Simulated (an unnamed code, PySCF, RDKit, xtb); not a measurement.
# NbN2H3F2: which of the isomers drawn lies lowest?

Which of a sample of isomers of NbN2H3F2 is the most stable in the gas at 298.15 K, and what are its properties? The sample is small against all isomers, and the most stable one of this formula need not be in it. One structure proposed beforehand is put among the starts (marked given), to see whether the search confirms or beats it.

Plan: many cheap relaxations first (GFN2-xTB), then density-functional screening, relaxation at PBE0-D4/def2-SVP, vibrations and a final energy. The numbers are computed, not measured.

1 further run of the same task is left out (set aside as unsound or not needed).

### Step 1. Drawing up candidates

Isomers were drawn by moving bonds and hydrogen atoms under normal valences; this is a sample, not all of them. O–O, O–halogen and N–halogen bonds and N–N–N chains are not drawn. That gives 1 candidate.

```tsv
label	SMILES	spin
c402	[NH]=[Nb]([NH2])([F])[F]	singlet
```

Candidates are built by distance geometry, with a force field where one applies, in up to four conformers (letters a to d). 6 more come from a given structure, shaken or with two atoms exchanged.

### Step 2. Cheap relaxation of all starts

All 8 starts are relaxed the same way. One of them, c402a (given structure), in full:

start.xyz reads:

```xyz
8
c402a
F     -1.267000    -0.214500    -1.875800
F      1.509800     1.158400    -1.222000
N     -0.906700     1.443700     0.782700
N      0.477100    -1.445000     0.622400
Nb    -0.092100     0.282900    -0.422500
H     -1.930700     1.785400     0.598000
H      1.099000    -1.117100     1.457100
H      1.202700    -1.951000     0.004500
```

The run is started by

```sh
$ xtb start.xyz --gfn 2 --opt
```

Output (excerpt; [...] marks lines left out):

```text
* xtb version 6.7.1
[...]
          :  # basis functions                  29          :
[...]
          :  # electrons                        32          :
[...]
          :  Hamiltonian                  GFN2-xTB          :
[...]
          :  net charge                          0          :
          :  unpaired electrons                  0          :
[...]
   *** convergence criteria satisfied after 68 iterations ***
[...]
   *** GEOMETRY OPTIMIZATION CONVERGED AFTER 24 ITERATIONS ***
[...]
   *** convergence criteria satisfied after 3 iterations ***
[...]
         ::                     SUMMARY                     ::
         :::::::::::::::::::::::::::::::::::::::::::::::::::::
         :: total energy             -18.777752308218 Eh    ::
         :: gradient norm              0.000408040003 Eh/a0 ::
         :: HOMO-LUMO gap              3.536166397254 eV    ::
         ::.................................................::
         :: SCC energy               -18.876819931117 Eh    ::
         :: -> isotropic ES            0.063657461244 Eh    ::
         :: -> anisotropic ES         -0.002131389771 Eh    ::
         :: -> anisotropic XC         -0.005865314141 Eh    ::
         :: -> dispersion             -0.004153384051 Eh    ::
         :: repulsion energy           0.099067622899 Eh    ::
         :: add. restraining           0.000000000000 Eh    ::
         :: total charge              -0.000000000000 e     ::
         :::::::::::::::::::::::::::::::::::::::::::::::::::::
[...]
        16        2.0000           -0.4274128             -11.6305 (HOMO)
        17                         -0.2974611              -8.0943 (LUMO)
[...]
     #   Z          covCN         q      C6AA      α(0)
     1   9          0.671    -0.276    12.073     4.102
     2   9          0.671    -0.276    12.075     4.102
     3   7          1.643    -0.257    27.266     7.701
     4   7          2.501    -0.297    27.694     7.815
     5  41          2.929     0.428   355.491    39.891
     6   1          0.861     0.244     0.908     1.493
     7   1          0.863     0.222     0.999     1.565
     8   1          0.876     0.213     1.039     1.596
[...]
     #   Z sym  total        # sym  WBO       # sym  WBO       # sym  WBO
 ---------------------------------------------------------------------------
     1   9      1.268 --     5      1.100
     2   9      1.268 --     5      1.099
     3   7      3.544 --     5      2.486     6      0.861
     4   7      3.391 --     5      1.434     7      0.892     8      0.883
     5  41      6.315 --     3      2.486     4      1.434     1      1.100
                             2      1.099
     6   1      0.941 --     3      0.861
     7   1      0.951 --     4      0.892
     8   1      0.955 --     4      0.883
 ---------------------------------------------------------------------------
[...]
molecular dipole:
                 x           y           z       tot (Debye)
 q only:       -0.018      -0.602       1.811
   full:        0.651      -1.091       0.430       3.409
molecular quadrupole (traceless):
[...]
          | TOTAL ENERGY              -18.777752308218 Eh   |
          | GRADIENT NORM               0.000408040003 Eh/α |
          | HOMO-LUMO GAP               3.536166397254 eV   |
           -------------------------------------------------
[...]
```

### Step 3. What the search left

8 of the 8 relaxations converged; 5 ended on a minimum already found. 3 distinct structures remain:

```tsv
label	start	SMILES after	spin	energy (kcal/mol)	note
c991	altered	[NH]=[Nb]([NH2])([F])[F]	singlet	0.0	
c605	altered	[NH]=[Nb]([NH2])([F])[F]	triplet	57.8	
c545	altered	[FH].[N][Nb]([NH2])[F] ‡	singlet	81.0	loosely bound
```

‡ marks the bonded skeleton alone, with all bonds drawn single: no Lewis structure was assigned that passes a check against the bond lengths.

GFN2-xTB has no spin polarisation, so it can't rank spin states and is rough for open shells.

### Step 4. Second filter: single points

A choice of the minima (the low ones first, few conformers of a pattern, up to a cap) and the lowest that fell apart get a single point at r2SCAN-D4/def2-SVP on the tight-binding geometry, and one at HF/STO-3G for comparison. The lowest singlets are also tried as triplets at the same geometry (label ending in t). The first, c991:

input.yaml reads:

```yaml
crystal:
  periodic: [false, false, false]
  atoms:
    - {symbol: F, position_ang: [-0.979886, -0.429156, -2.005843]}
    - {symbol: F, position_ang: [1.278858, 1.537539, -1.025257]}
    - {symbol: N, position_ang: [-1.182810, 1.051561, 0.561835]}
    - {symbol: "N", position_ang: [0.706340, -1.092814, 0.505329]}
    - {symbol: Nb, position_ang: [-0.056894, 0.331259, -0.594830]}
    - {symbol: H, position_ang: [-1.857829, 1.527425, 1.160368]}
    - {symbol: H, position_ang: [0.537898, -1.376083, 1.471059]}
    - {symbol: H, position_ang: [1.416495, -1.716399, 0.104872]}
basis:
  gaussian: {orbitals: def2-SVP}
hamiltonian: {xc: r2scan, dispersion: d4}
scf: {lower_state_search: off}
output: {orbitals: {seedname: orbitals}}
```

The run is started by

```sh
$ dft run input.yaml --threads 2 --pin off --max-ram 5220MiB --events-out events.jsonl --progress --plain --runs-dir runs
```

Output (excerpt; [...] marks lines left out):

```text
Warning: RAYON_NUM_THREADS=2 ignored (pool sized by the plan → 2); use --threads N
Functional definition: r2SCAN
  name "r2SCAN"
[...]
1091 factors; their error is unknown
[...]
mean field -10009.08731149 eV, -367.8271742942 hartree, gradient 3.8e-6 eV, S^2 0.000000; 0 other end points of the search recorded, 0 dependent functions left out
reference -10009.08733839 eV, -367.8271752829 hartree; 24, 24 occupied and 78, 78 virtual orbitals, 1091 factors
Total energy: -10009.12733064 eV, -367.8286449710 hartree
Checks for a lower state left out: stability, starts, cluster_reference, orbital_swaps, neighbouring_geometries, increment
```

Run time: 2.4 s. Hardware: 2 threads of Arm Neoverse V1, shared host.

Relative energies in kcal/mol, each column from its lowest structure that stays in one piece:

```tsv
label	SMILES	spin	GFN2-xTB	HF/STO-3G	r2SCAN-D4/def2-SVP
c991	[NH]=[Nb]([NH2])([F])[F]	singlet	0.0	0.0	0.0
c605	[NH]=[Nb]([NH2])([F])[F]	triplet	57.8	59.5	90.6
c545	[FH].[N][Nb]([NH2])[F] ‡	singlet	81.0	129.1	96.3
c545t	[FH].[N][Nb]([NH2])[F] ‡	triplet	–	–	131.7
```

‡ marks the bonded skeleton alone, with all bonds drawn single: no Lewis structure was assigned that passes a check against the bond lengths.

### Step 5. Refinement at PBE0-D4/def2-SVP

3 candidates are relaxed at PBE0-D4/def2-SVP (chosen among the lowest in one piece, with other spins of them). The first, c991:

input.yaml reads:

```yaml
basis:
  gaussian: {orbitals: def2-SVP}
crystal:
  periodic: [false, false, false]
  atoms:
    - {symbol: F, position_ang: [-0.979886, -0.429156, -2.005843]}
    - {symbol: F, position_ang: [1.278858, 1.537539, -1.025257]}
    - {symbol: "N", position_ang: [-1.182810, 1.051561, 0.561835]}
    - {symbol: "N", position_ang: [0.706340, -1.092814, 0.505329]}
    - {symbol: Nb, position_ang: [-0.056894, 0.331259, -0.594830]}
    - {symbol: H, position_ang: [-1.857829, 1.527425, 1.160368]}
    - {symbol: H, position_ang: [0.537898, -1.376083, 1.471059]}
    - {symbol: H, position_ang: [1.416495, -1.716399, 0.104872]}
hamiltonian: {xc: {name: PBE0}, dispersion: d4}
scf: {lower_state_search: off}
relax: {f_tol: 0.003}
```

The run is started by

```sh
$ dft run input.yaml --threads 2 --pin off --max-ram 5220MiB --events-out events.jsonl --progress --plain --runs-dir runs
```

Output (excerpt; [...] marks lines left out):

```text
Warning: RAYON_NUM_THREADS=2 ignored (pool sized by the plan → 2); use --threads N
[...]
Functional definition: PBE0
  name "PBE0"
[...]
1111 factors; integrals over basis functions are off by at most 2.5e-4 eV
[...]
mean field -10002.90951289 eV, -367.6001443832 hartree, gradient 1.8e-6 eV, S^2 0.000000; 0 other end points of the search recorded, 0 dependent functions left out
[...]
reference -10002.90956832 eV, -367.6001464200 hartree; 24, 24 occupied and 78, 78 virtual orbitals, 1111 factors
relax step   1: F+E_penalty+E_count = -10003.05063048 eV  Δ(F+E_penalty+E_count) = +0.000e0 eV  max|allowed force component| = 2.722e0 eV/Å  Δτ_max = 0.0000 Å  (18 SCF iters, accepted)
[...]
relax step   7: F+E_penalty+E_count = -10003.14318914 eV  Δ(F+E_penalty+E_count) = -1.856e-4 eV  max|allowed force component| = 4.571e-3 eV/Å  Δτ_max = 0.0072 Å  (15 SCF iters, accepted)
[...]
Total energy: -10003.14324630 eV, -367.6087339277 hartree
Atom 0 at    -0.974204    -0.380822    -2.033863 Å, force    -0.000358     0.000018     0.000012 eV/Å
Atom 1 at     1.248727     1.552414    -1.070972 Å, force    -0.000014     0.000303     0.000146 eV/Å
Atom 2 at    -1.182146     1.040978     0.579687 Å, force    -0.000267    -0.000243     0.000823 eV/Å
Atom 3 at     0.730982    -1.123542     0.508852 Å, force     0.000272    -0.000886     0.001068 eV/Å
Atom 4 at    -0.067609     0.316073    -0.537919 Å, force     0.001552    -0.000191    -0.002893 eV/Å
Atom 5 at    -1.863777     1.548239     1.134751 Å, force    -0.001037     0.000856     0.000759 eV/Å
Atom 6 at     0.530404    -1.372787     1.472212 Å, force     0.000023    -0.000064     0.000172 eV/Å
Atom 7 at     1.439795    -1.747220     0.124786 Å, force    -0.000171     0.000208    -0.000086 eV/Å
Dipole moment:     0.078810    -0.318427     0.457335 e Å
Checks for a lower state left out: stability, starts, cluster_reference, orbital_swaps, neighbouring_geometries, increment
```

It took 19 s on 2 threads of Arm Neoverse V1, shared host.

Energy change by step (eV): 0.0000, -0.0819, -0.0904, -0.0916, -0.0914, -0.0924, -0.0926, -0.0926.

After the run. Bond lengths: F1–Nb5 1.883 Å, F2–Nb5 1.883 Å, N3–Nb5 1.737 Å, N4–Nb5 1.951 Å, N3–H6 1.015 Å, N4–H7 1.015 Å, N4–H8 1.019 Å. Angles: F1–Nb5–F2 110.8°, F1–Nb5–N3 110.9°, F1–Nb5–N4 110.5°, F2–Nb5–N3 110.9°, F2–Nb5–N4 110.5°, N3–Nb5–N4 103.0°, Nb5–N3–H6 172.5°, Nb5–N4–H7 127.6°, Nb5–N4–H8 122.3°, H7–N4–H8 110.2°.

### Step 6. Ranking at PBE0-D4/def2-SVP

```tsv
label	spin	r2SCAN-D4/def2-SVP (kcal/mol)	PBE0-D4/def2-SVP, relaxed (kcal/mol)	time	note
c991	singlet	0.0	0.0	19 s	
c545	singlet	96.3	0.0	65 s	same minimum as c991
c605	triplet	90.6	70.8	2.4 min
```

c991: Bond lengths: F1–Nb5 1.883 Å, F2–Nb5 1.883 Å, N3–Nb5 1.737 Å, N4–Nb5 1.951 Å, N3–H6 1.015 Å, N4–H7 1.015 Å, N4–H8 1.019 Å. Angles: F1–Nb5–F2 110.8°, F1–Nb5–N3 110.9°, F1–Nb5–N4 110.5°, F2–Nb5–N3 110.9°, F2–Nb5–N4 110.5°, N3–Nb5–N4 103.0°, Nb5–N3–H6 172.5°, Nb5–N4–H7 127.6°, Nb5–N4–H8 122.3°, H7–N4–H8 110.2°.

c545: Bond lengths: F1–Nb5 1.883 Å, F2–Nb5 1.883 Å, N3–Nb5 1.737 Å, N4–Nb5 1.951 Å, N3–H6 1.015 Å, N4–H7 1.019 Å, N4–H8 1.015 Å. Angles: F1–Nb5–F2 110.8°, F1–Nb5–N3 110.9°, F1–Nb5–N4 110.5°, F2–Nb5–N3 110.9°, F2–Nb5–N4 110.5°, N3–Nb5–N4 103.0°, Nb5–N3–H6 172.5°, Nb5–N4–H7 122.3°, Nb5–N4–H8 127.6°, H7–N4–H8 110.2°.

c605: Bond lengths: F1–Nb5 1.878 Å, F2–Nb5 1.878 Å, N3–Nb5 2.003 Å, N4–Nb5 1.948 Å, N3–H6 1.028 Å, N4–H7 1.018 Å, N4–H8 1.022 Å. Angles: F1–Nb5–F2 133.3°, F1–Nb5–N3 100.6°, F1–Nb5–N4 101.8°, F2–Nb5–N3 100.7°, F2–Nb5–N4 101.8°, N3–Nb5–N4 121.0°, Nb5–N3–H6 130.9°, Nb5–N4–H7 128.0°, Nb5–N4–H8 123.2°, H7–N4–H8 108.8°.

### Step 7. Vibrations and thermal terms

The lowest few in one piece go on as finalists. Harmonic vibrations at PBE0-D4/def2-SVP test each finalist and give the zero-point energy and the thermal terms. The first, c991:

input.yaml reads:

```yaml
crystal:
  periodic: [false, false, false]
  atoms:
    - symbol: F
      position_ang: [-0.974204, -0.380822, -2.033863]
    - symbol: F
      position_ang: [1.248727, 1.552414, -1.070972]
    - symbol: N
      position_ang: [-1.182146, 1.040978, 0.579687]
    - symbol: "N"
      position_ang: [0.730982, -1.123542, 0.508852]
    - symbol: Nb
      position_ang: [-0.067609, 0.316073, -0.537919]
    - symbol: H
      position_ang: [-1.863777, 1.548239, 1.134751]
    - symbol: H
      position_ang: [0.530404, -1.372787, 1.472212]
    - symbol: H
      position_ang: [1.439795, -1.747220, 0.124786]
basis:
  gaussian:
    orbitals: def2-SVP
hamiltonian:
  xc: pbe0
  dispersion: d4
scf:
  lower_state_search: "off"
phonons: {}
```

The run is started by

```sh
$ dft run input.yaml --threads 2 --pin off --max-ram 5220MiB --events-out events.jsonl --progress --plain --runs-dir runs
```

Output (excerpt; [...] marks lines left out):

```text
Warning: RAYON_NUM_THREADS=2 ignored (pool sized by the plan → 2); use --threads N
[... 2 set-up lines as earlier in the session ...]
[...]
1111 factors; integrals over basis functions are off by at most 2.4e-4 eV
[...]
mean field -10003.00223841 eV, -367.6035519833 hartree, gradient 5.8e-6 eV, S^2 0.000000; 0 other end points of the search recorded, 0 dependent functions left out
[...]
reference -10003.00229445 eV, -367.6035540427 hartree; 24, 24 occupied and 78, 78 virtual orbitals, 1111 factors
[...]
1111 factors; integrals over basis functions are off by at most 2.4e-4 eV
mean field -10003.00219844 eV, -367.6035505144 hartree, gradient 2.0e-6 eV, S^2 0.000000; 0 other end points of the search recorded, 0 dependent functions left out
[...]
reference -10003.00225447 eV, -367.6035525735 hartree; 24, 24 occupied and 78, 78 virtual orbitals, 1111 factors
[...]
Atom 1 at     1.248727     1.552414    -1.070972 Å, force    -0.000030     0.000310     0.000151 eV/Å
Atom 2 at    -1.182146     1.040978     0.579687 Å, force    -0.000245    -0.000225     0.000805 eV/Å
Atom 3 at     0.730982    -1.123542     0.508852 Å, force     0.000278    -0.000880     0.001050 eV/Å
Atom 4 at    -0.067609     0.316073    -0.537919 Å, force     0.001542    -0.000236    -0.002884 eV/Å
Atom 5 at    -1.863777     1.548239     1.134751 Å, force    -0.001045     0.000859     0.000766 eV/Å
Atom 6 at     0.530404    -1.372787     1.472212 Å, force     0.000025    -0.000068     0.000170 eV/Å
Atom 7 at     1.439795    -1.747220     0.124786 Å, force    -0.000176     0.000211    -0.000073 eV/Å
Dipole moment:     0.078812    -0.318427     0.457335 e Å
Vibrations: 168.93 176.70 196.13 219.52 246.26 419.61 498.67 538.92 574.49 630.15 680.71 702.68 740.68 1046.09 1511.22 3565.42 3673.36 3683.40 cm⁻¹, zero-point energy 1.194769 eV
Checks for a lower state left out: stability, starts, cluster_reference, orbital_swaps, neighbouring_geometries, increment
```

It took 92 s on 2 threads of Arm Neoverse V1, shared host.

### Step 8. Zero-point energy and free-energy terms

At 298.15 K and 1 atm, ideal gas, rigid rotor and harmonic oscillator:

```tsv
label	SMILES	spin	point group	lowest mode (cm⁻¹)	zero-point (kcal/mol)	G − E (kcal/mol)
c991	[NH]=[Nb]([NH2])([F])[F]	singlet	Cs	169	27.6	7.9
c605	[NH]=[Nb]([NH2])([F])[F]	triplet	Cs	107	25.8	4.7
```

### Step 9. The final energy

Each finalist gets a single point at CCSD(T)/def2-SVP + MP2/def2-TZVPP - MP2/def2-SVP.

c991, CCSD(T)/def2-SVP:

input.yaml reads:

```yaml
crystal:
  periodic: [false, false, false]
  atoms:
    - {symbol: F, position_ang: [-0.974204, -0.380822, -2.033863]}
    - {symbol: F, position_ang: [1.248727, 1.552414, -1.070972]}
    - {symbol: N, position_ang: [-1.182146, 1.040978, 0.579687]}
    - {symbol: "N", position_ang: [0.730982, -1.123542, 0.508852]}
    - {symbol: Nb, position_ang: [-0.067609, 0.316073, -0.537919]}
    - {symbol: H, position_ang: [-1.863777, 1.548239, 1.134751]}
    - {symbol: H, position_ang: [0.530404, -1.372787, 1.472212]}
    - {symbol: H, position_ang: [1.439795, -1.747220, 0.124786]}
basis:
  gaussian:
    orbitals: def2-SVP
total_charge: 0
correlation:
  method: ccsd_t
  frozen_orbitals: {H: 0, F: 1, Nb: 0, "N": 1}
```

The run is started by

```sh
$ dft run input.yaml --threads 2 --pin off --max-ram 5220MiB --events-out events.jsonl --progress --plain --runs-dir runs
```

Output (excerpt; [...] marks lines left out):

```text
Warning: RAYON_NUM_THREADS=2 ignored (pool sized by the plan → 2); use --threads N
Functional definition: HF
  name "HF"
[...]
1022 factors; integrals over basis functions are off by at most 1.2e-3 eV
[...]
mean field -9954.18307412 eV, -365.8094807862 hartree, gradient 2.7e-6 eV, S^2 0.000000; 0 other end points of the search recorded, 0 dependent functions left out
4 core orbitals not correlated: weight in the atoms' cores, before any rotation towards them, 1.000 or more for the frozen orbitals, at most 0.000 for the correlated occupied ones
reference -9954.18307412 eV, -365.8094807862 hartree; 20, 20 occupied and 78, 78 virtual orbitals, 1022 factors
second order -28.77848302 eV of doubles, -0.00000000 eV of singles
cycle   1  -27.09236842 eV  change     1.7e0 eV  update   2.2e-1
[...]
cycle  12  -28.39713401 eV  change    1.1e-5 eV  update   8.8e-6
perturbative correction -1.09739900 eV, -0.0403286693 hartree
Total energy: -9983.67760712 eV, -366.8933848821 hartree
```

Run time: 18 s. Hardware: 2 threads of Arm Neoverse V1, shared host; peak memory 0.55 GiB.

### Step 10. c991 at MP2/def2-TZVPP

input.yaml reads:

```yaml
crystal:
  periodic: [false, false, false]
  atoms:
    - {symbol: F, position_ang: [-0.974204, -0.380822, -2.033863]}
    - {symbol: F, position_ang: [1.248727, 1.552414, -1.070972]}
    - {symbol: "N", position_ang: [-1.182146, 1.040978, 0.579687]}
    - {symbol: N, position_ang: [0.730982, -1.123542, 0.508852]}
    - {symbol: Nb, position_ang: [-0.067609, 0.316073, -0.537919]}
    - {symbol: H, position_ang: [-1.863777, 1.548239, 1.134751]}
    - {symbol: H, position_ang: [0.530404, -1.372787, 1.472212]}
    - {symbol: H, position_ang: [1.439795, -1.747220, 0.124786]}
basis:
  gaussian: {orbitals: def2-TZVPP}
correlation: {method: mp2, frozen_orbitals: {H: 0, F: 1, Nb: 0, "N": 1}}
```

The run is started by

```sh
$ dft run input.yaml --threads 2 --pin off --max-ram 5220MiB --events-out events.jsonl --progress --plain --runs-dir runs
```

Output:

```text
Warning: RAYON_NUM_THREADS=2 ignored (pool sized by the plan → 2); use --threads N
[... 2 set-up lines as earlier in the session ...]
  exchange = exact_x
  correlation = 0
1417 factors; integrals over basis functions are off by at most 8.2e-4 eV
mean field evaluation 1: about -9955.1077 eV, gradient 7.5e1 eV
mean field evaluation 2: about -9955.2490 eV, gradient 7.5e1 eV
mean field evaluation 4: about -9965.0142 eV, gradient 1.1e1 eV
mean field evaluation 8: about -9965.3131 eV, gradient 1.0e0 eV
mean field evaluation 16: about -9965.3164 eV, gradient 9.7e-6 eV
mean field -9965.31635299 eV, -366.2186212384 hartree, gradient 9.7e-6 eV, S^2 0.000000; 2 other end points of the search recorded, 0 dependent functions left out
4 core orbitals not correlated: weight in the atoms' cores, before any rotation towards them, 1.000 or more for the frozen orbitals, at most 0.000 for the correlated occupied ones
reference -9965.31635299 eV, -366.2186212384 hartree; 20, 20 occupied and 198, 198 virtual orbitals, 1417 factors
second order -38.19903819 eV of doubles, -0.00000000 eV of singles
Total energy: -10003.51539118 eV, -367.6224099996 hartree
```

Run time: 5.4 s. Hardware: 2 threads of Arm Neoverse V1, shared host.

(Continued in part 2 of 2.)
